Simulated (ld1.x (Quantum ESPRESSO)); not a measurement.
# Pseudopotential generation for iridium: TM, LDA (PW92), part 2 of 2

Task: generate the file, and judge it by its errors in other configurations, its logarithmic derivatives, its ghosts and its cutoff.

ld1.x (Quantum ESPRESSO) 7.5; LDA (PW92), scalar-relativistic. The steps go on from the part before.

## (3) Transferability test

Input file Ir.test.in:

```
 &input
   title='Ir', zed=77., rel=1, dft='PW', iswitch=2,
   config='[Xe] 4f14 5d7 6s2 6p0'
 /
 &test
   file_pseudo='Ir.UPF', nconf=10,
   configts(1)='5p6 5d7 6s2 6p0',
   configts(2)='5p6 5d7 6s1 6p0',
   configts(3)='5p6 5d7 6s0 6p0',
   configts(4)='5p6 5d6 6s0 6p0',
   configts(5)='5p6 5d6 6s2 6p1',
   configts(6)='5p5 5d7 6s2 6p0',
   configts(7)='5p6 5d5 6s0 6p0',
   configts(8)='5p6 5d7 6s1 6p1',
   configts(9)='5p6 5d7 6s2 6p0', lsdts(9)=1,
   configts(10)='5p6 5d7 6s1 6p0', lsdts(10)=1
 /
```

On the command line:

```console
$ ld1.x < Ir.test.in > Ir.test.out
```

Ir.test.out, the pseudopotential blocks, each with the warnings that came before it:

```text
     ---------------------- Testing the pseudopotential ----------------------

     Ir
     scalar relativistic calculation

     atomic number is 77.00   valence charge is 15.00
     dft =PW   lsd =0 sic =0 latt =0  beta=0.20 tr2=1.0E-14
     mesh =1277 r(mesh) = 100.10249 xmin = -7.00 dx = 0.01250

     n l     nl             e AE (Ry)        e PS (Ry)    De AE-PS (Ry)
     2 1     5P   1( 6.00)       -4.03688       -4.03688        0.00000
     3 2     5D   1( 7.00)       -0.54062       -0.54062       -0.00000
     1 0     6S   1( 2.00)       -0.48393       -0.48393        0.00000
     3 1     6P   1( 0.00)       -0.09895       -0.08703       -0.01192  !

     eps = 1.4E-15  iter =  8

     Etot =  -35634.989436 Ry,  -17817.494718 Ha, -484838.730705 eV
     Etotps =  -155.510629 Ry,     -77.755315 Ha,   -2115.829900 eV

     Ekin =      57.400469 Ry,      28.700235 Ha,     780.973167 eV
     Encl =    -320.921757 Ry,    -160.460878 Ha,   -4366.362940 eV
     Ehrt =     127.860665 Ry,      63.930332 Ha,    1739.632967 eV
     Ecxc =     -21.330082 Ry,     -10.665041 Ha,    -290.210544 eV
     (Ecc =      -2.605296 Ry,      -1.302648 Ha,     -35.446858 eV)
     Epseu=       1.480075 Ry,       0.740038 Ha,      20.137450 eV

     ---------------------- End of pseudopotential test ----------------------

     ---------------------- Testing the pseudopotential ----------------------

     Ir
     [...]
     n l     nl             e AE (Ry)        e PS (Ry)    De AE-PS (Ry)
     2 1     5P   1( 6.00)       -4.65431       -4.64928       -0.00502  !
     3 2     5D   1( 7.00)       -1.14547       -1.14432       -0.00115
     1 0     6S   1( 1.00)       -1.02228       -1.02316        0.00088
     3 1     6P   1( 0.00)       -0.54520       -0.52253       -0.02267  !

     eps = 1.3E-16  iter =  9

     Etot =  -35634.241410 Ry,  -17817.120705 Ha, -484828.553297 eV
     Etotps =  -154.761958 Ry,     -77.380979 Ha,   -2105.643707 eV
     dEtot_ae =       0.748026 Ry
     dEtot_ps =       0.748671 Ry,   Delta E=      -0.000646 Ry

     [...]
     ---------------------- End of pseudopotential test ----------------------

     ---------------------- Testing the pseudopotential ----------------------

     Ir
     [...]
     n l     nl             e AE (Ry)        e PS (Ry)    De AE-PS (Ry)
     2 1     5P   1( 6.00)       -5.34585       -5.33436       -0.01149  !
     3 2     5D   1( 7.00)       -1.81610       -1.81366       -0.00243
     1 0     6S   1( 0.00)       -1.60737       -1.61003        0.00266
     3 1     6P   1( 0.00)       -1.04789       -1.01406       -0.03383  !

     eps = 8.4E-16  iter =  8

     Etot =  -35632.930001 Ry,  -17816.465000 Ha, -484810.710660 eV
     Etotps =  -153.448444 Ry,     -76.724222 Ha,   -2087.772434 eV
     dEtot_ae =       2.059435 Ry
     dEtot_ps =       2.062186 Ry,   Delta E=      -0.002750 Ry

     [...]
     ---------------------- End of pseudopotential test ----------------------

     ---------------------- Testing the pseudopotential ----------------------

     Ir
     [...]
     n l     nl             e AE (Ry)        e PS (Ry)    De AE-PS (Ry)
     2 1     5P   1( 6.00)       -6.34671       -6.33708       -0.00963  !
     3 2     5D   1( 6.00)       -2.73352       -2.73092       -0.00260
     1 0     6S   1( 0.00)       -2.33800       -2.33912        0.00112
     3 1     6P   1( 0.00)       -1.67657       -1.62326       -0.05331  !

     eps = 1.5E-15  iter =  7

     Etot =  -35630.662972 Ry,  -17815.331486 Ha, -484779.866172 eV
     Etotps =  -151.183585 Ry,     -75.591792 Ha,   -2056.957461 eV
     dEtot_ae =       4.326463 Ry
     dEtot_ps =       4.327044 Ry,   Delta E=      -0.000581 Ry

     [...]
     ---------------------- End of pseudopotential test ----------------------

     ---------------------- Testing the pseudopotential ----------------------

     Ir
     [...]
     n l     nl             e AE (Ry)        e PS (Ry)    De AE-PS (Ry)
     2 1     5P   1( 6.00)       -4.36663       -4.38796        0.02133  !
     3 2     5D   1( 6.00)       -0.80779       -0.82464        0.01686  !
     1 0     6S   1( 2.00)       -0.63456       -0.64466        0.01010  !
     3 1     6P   1( 1.00)       -0.18911       -0.17901       -0.01010  !

     eps = 2.4E-15  iter = 15

     Etot =  -35634.460821 Ry,  -17817.230410 Ha, -484831.538532 eV
     Etotps =  -154.963371 Ry,     -77.481685 Ha,   -2108.384069 eV
     dEtot_ae =       0.528615 Ry
     dEtot_ps =       0.547259 Ry,   Delta E=      -0.018644 Ry

     [...]
     ---------------------- End of pseudopotential test ----------------------

     ---------------------- Testing the pseudopotential ----------------------

     Ir
     [...]
     n l     nl             e AE (Ry)        e PS (Ry)    De AE-PS (Ry)
     2 1     5P   1( 5.00)       -4.99375       -5.01637        0.02262  !
     3 2     5D   1( 7.00)       -1.37652       -1.38201        0.00549  !
     1 0     6S   1( 2.00)       -1.11534       -1.10946       -0.00588  !
     3 1     6P   1( 0.00)       -0.59740       -0.56923       -0.02817  !

     eps = 7.9E-15  iter =  7

     Etot =  -35630.491556 Ry,  -17815.245778 Ha, -484777.533933 eV
     Etotps =  -150.996740 Ry,     -75.498370 Ha,   -2054.415301 eV
     dEtot_ae =       4.497880 Ry
     dEtot_ps =       4.513890 Ry,   Delta E=      -0.016010 Ry

     [...]
     ---------------------- End of pseudopotential test ----------------------

     Warning: n=1, l=0 expected 0 nodes, found 1
     ---------------------- Testing the pseudopotential ----------------------

     Ir
     [...]
     n l     nl             e AE (Ry)        e PS (Ry)    De AE-PS (Ry)
     2 1     5P   1( 6.00)       -7.43550       -7.43036       -0.00514  !
     3 2     5D   1( 5.00)       -3.73142       -3.73020       -0.00122
     1 0     6S   1( 0.00)       -3.12738       -3.31962        0.19224  !
     3 1     6P   1( 0.00)       -2.36929       -2.29207       -0.07722  !

     eps = 4.1E-16  iter =  7

     Etot =  -35627.437460 Ry,  -17813.718730 Ha, -484735.980835 eV
     Etotps =  -147.959322 Ry,     -73.979661 Ha,   -2013.089133 eV
     dEtot_ae =       7.551976 Ry
     dEtot_ps =       7.551307 Ry,   Delta E=       0.000669 Ry

     [...]
     ---------------------- End of pseudopotential test ----------------------

     ---------------------- Testing the pseudopotential ----------------------

     Ir
     [...]
     n l     nl             e AE (Ry)        e PS (Ry)    De AE-PS (Ry)
     2 1     5P   1( 6.00)       -4.17581       -4.18541        0.00961  !
     3 2     5D   1( 7.00)       -0.67015       -0.68277        0.01261  !
     1 0     6S   1( 1.00)       -0.57975       -0.59076        0.01101  !
     3 1     6P   1( 1.00)       -0.16827       -0.16107       -0.00720  !

     eps = 3.4E-15  iter = 16

     Etot =  -35634.592059 Ry,  -17817.296029 Ha, -484833.324114 eV
     Etotps =  -155.098373 Ry,     -77.549186 Ha,   -2110.220865 eV
     dEtot_ae =       0.397377 Ry
     dEtot_ps =       0.412256 Ry,   Delta E=      -0.014879 Ry

     [...]
     ---------------------- End of pseudopotential test ----------------------

     ---------------------- Testing the pseudopotential ----------------------

     Ir
     [...]
     n l     nl             e AE (Ry)        e PS (Ry)    De AE-PS (Ry)
     2 1     5P   1( 3.00)       -4.08488       -4.09247        0.00759  !
     3 2     5D   1( 5.00)       -0.59224       -0.59542        0.00317
     1 0     6S   1( 1.00)       -0.51131       -0.51309        0.00178
     3 1     6P   1( 0.00)       -0.10905       -0.09589       -0.01316  !
     2 1     5P   2( 3.00)       -3.97046       -3.95873       -0.01173  !
     3 2     5D   2( 2.00)       -0.47341       -0.46828       -0.00513  !
     1 0     6S   2( 1.00)       -0.45033       -0.44845       -0.00188
     3 1     6P   2( 0.00)       -0.08802       -0.07773       -0.01029  !

     eps = 5.7E-15  iter = 20

     Etot =  -35635.078269 Ry,  -17817.539134 Ha, -484839.939339 eV
     Etotps =  -155.605766 Ry,     -77.802883 Ha,   -2117.124305 eV
     dEtot_ae =      -0.088833 Ry
     dEtot_ps =      -0.095137 Ry,   Delta E=       0.006304 Ry

     [...]
     ---------------------- End of pseudopotential test ----------------------

     ---------------------- Testing the pseudopotential ----------------------

     Ir
     [...]
     n l     nl             e AE (Ry)        e PS (Ry)    De AE-PS (Ry)
     2 1     5P   1( 3.00)       -4.70124       -4.70339        0.00215
     3 2     5D   1( 5.00)       -1.20432       -1.20622        0.00190
     1 0     6S   1( 1.00)       -1.07027       -1.07274        0.00247
     3 1     6P   1( 0.00)       -0.57614       -0.55136       -0.02478  !
     2 1     5P   2( 3.00)       -4.57853       -4.56066       -0.01787  !
     3 2     5D   2( 2.00)       -1.05504       -1.04690       -0.00814  !
     1 0     6S   2( 0.00)       -0.94590       -0.94378       -0.00212
     3 1     6P   2( 0.00)       -0.49418       -0.47383       -0.02035  !

     eps = 7.3E-15  iter = 27

     Etot =  -35634.382988 Ry,  -17817.191494 Ha, -484830.479555 eV
     Etotps =  -154.912310 Ry,     -77.456155 Ha,   -2107.689347 eV
     dEtot_ae =       0.606448 Ry
     dEtot_ps =       0.598320 Ry,   Delta E=       0.008129 Ry

     [...]
     ---------------------- End of pseudopotential test ----------------------
```

Energies count from the reference configuration 5p6 5d7 6s2 6p0; the error is all-electron less pseudo. Spin-polarised rows fill open shells by Hund's rule and count from the unpolarised reference. A star marks tests that logged a warning.

```tsv
valence configuration	charge	ΔE all-electron (eV)	error AE − PS (meV)
5p6 5d7 6s1 6p0	+1	10.177	-8.8
5p6 5d7 6s0 6p0	+2	28.020	-37
5p6 5d6 6s0 6p0	+3	58.865	-7.9
5p6 5d6 6s2 6p1	0	7.192	-254
5p5 5d7 6s2 6p0	+1	61.197	-218
5p6 5d5 6s0 6p0 *	+4	102.750	+9.1
5p6 5d7 6s1 6p1	0	5.407	-202
5p6 5d7 6s2 6p0 (spin-polarised)	0	-1.209	+86
5p6 5d7 6s1 6p0 (spin-polarised)	+1	8.251	+111
```

## (4) Does it scatter like the atom?

Taken from the files of the generation run. The phase is arctan(r·u′/u) with u = r·R, unwrapped, with energies in Ry. A pole is an energy at which the radial function vanishes at the test radius. The pseudo phase is shifted by a multiple of π to meet the all-electron one at the reference energy. Levels narrower than the energy grid can be missing from the poles. The last column is the largest difference on the grid between −1 and +1 Ry.

```tsv
channel	radius (bohr)	reference (Ry)	poles AE	poles PS	window around the reference with phases within 0.05 rad (Ry)	largest difference near zero (rad)
s	2.86	-0.48	0.97	-3.87, 0.94	-3.8 to 2.6	0.004
p	2.86	-4.04	-4.02, 2.41	-4.02, 2.77	below -0.3	0.228
d	2.86	-0.54	-0.28, 4.91	-0.28, 4.87	the whole range	0.001
```

Phases (rad) along the scan:

```
E (Ry)    p AE    p PS    s AE    s PS
 -6.00   1.419   1.419   1.416   4.557
 -5.48   1.410   1.410   1.407   4.548
 -4.96   1.399   1.399   1.397   4.537
 -4.44   1.378   1.378   1.384   4.523
 -3.92  -1.708  -1.708   1.368   4.473
 -3.40  -1.764  -1.764   1.347   1.349
 -2.88  -1.789  -1.789   1.317   1.318
 -2.36  -1.819  -1.818   1.272   1.272
 -1.84  -1.860  -1.858   1.193   1.193
 -1.32  -1.925  -1.920   1.016   1.015
 -0.80  -2.048  -2.033   0.354   0.353
 -0.28  -2.359  -2.300  -1.014  -1.014
  0.24  -3.371  -3.143  -1.401  -1.403
  0.76  -4.251  -4.134  -1.536  -1.540
  1.28  -4.518  -4.460  -1.613  -1.620
  1.80  -4.633  -4.593  -1.673  -1.687
  2.32  -4.702  -4.667  -1.734  -1.766
  2.84  -4.754  -4.718  -1.815  -1.898
  3.36  -4.800  -4.759  -1.956  -2.287
  3.88  -4.851  -4.798  -2.311  -3.774
  4.40  -4.918  -4.840  -3.418  -4.400
  4.92  -5.029  -4.893  -4.202  -4.566
```

## (5) Cutoff and ghost test in a Bessel basis

This step uses the generator's waves and projectors in a separate script. Basis: spherical Bessel functions vanishing at 20 bohr, q² up to the cutoff; potential fixed at the reference.

All-electron valence levels (Ry): 6s -0.4839, 5p -4.0369, 6p -0.0989, 5d -0.5406. The lowest levels of each channel (Ry) by cutoff; the last column sums, over occupied levels, occupation times the distance from the level at 400 Ry. A positive value at high cutoff is not a bound level.

```
cutoff (Ry)     s #1     s #2     p #1     p #2     d #1    f #1  Σ f·Δε (mRy)
          8  -1.3657  -0.4759  -2.7455  -0.0403  -0.0448  0.1149       11235.3
         12  -2.8785  -0.4799  -3.5540  -0.0712  -0.2269  0.1149        5101.5
         21  -3.8216  -0.4837  -4.0162  -0.0864  -0.4767  0.1149         572.2
         30  -3.8770  -0.4838  -4.0335  -0.0866  -0.5312  0.1149          86.3
         40  -3.8782  -0.4839  -4.0350  -0.0869  -0.5400  0.1149          16.0
         45  -3.8790  -0.4839  -4.0361  -0.0870  -0.5401  0.1149           8.4
         50  -3.8800  -0.4839  -4.0366  -0.0870  -0.5401  0.1149           5.5
         70  -3.8810  -0.4839  -4.0368  -0.0870  -0.5405  0.1149           0.8
         90  -3.8811  -0.4839  -4.0369  -0.0870  -0.5406  0.1149           0.1
        400  -3.8811  -0.4839  -4.0369  -0.0870  -0.5406  0.1149           0.0
```

The sum stays within 10 mRy from 45 Ry and within 1 mRy from 70 Ry. The sum leaves out empty levels, which can need more. Ghost test: ghost state, bound below the all-electron valence or empty levels of the same l: s at -52.8 eV.

## (6) Outcome

This closing draws on all 2 parts.

| quantity | value |
| --- | --- |
| cutoffs for 10 and 1 mRy, occupied levels | 45 Ry and 70 Ry |
| bound ghosts | s at -52.81 eV |
| largest test error (AE − PS), unpolarised tests | -254 meV, for 5p6 5d6 6s2 6p1 |
| largest phase difference near zero energy, channels read | 0.228 rad |

**Reading.** It has a bound ghost (s), a state that the atom doesn't have, and that rules the file out. By total energies transferability is poor: the largest error is 254 meV on 7.2 eV, for 5p6 5d6 6s2 6p1. It counts as of middling hardness, with 45 Ry needed at the looser tolerance. Of the channels read, p scatters worst near zero energy, by up to 0.23 rad. The pseudo curves have a pole with no partner nearby in the atom's: s at -3.87 Ry. These are tests on the free atom; a crystal test is still owed.

Run time: the run behind this took 3.3 s (wall time) on one thread of Intel Xeon Platinum 8375C. The machine was shared with other jobs.
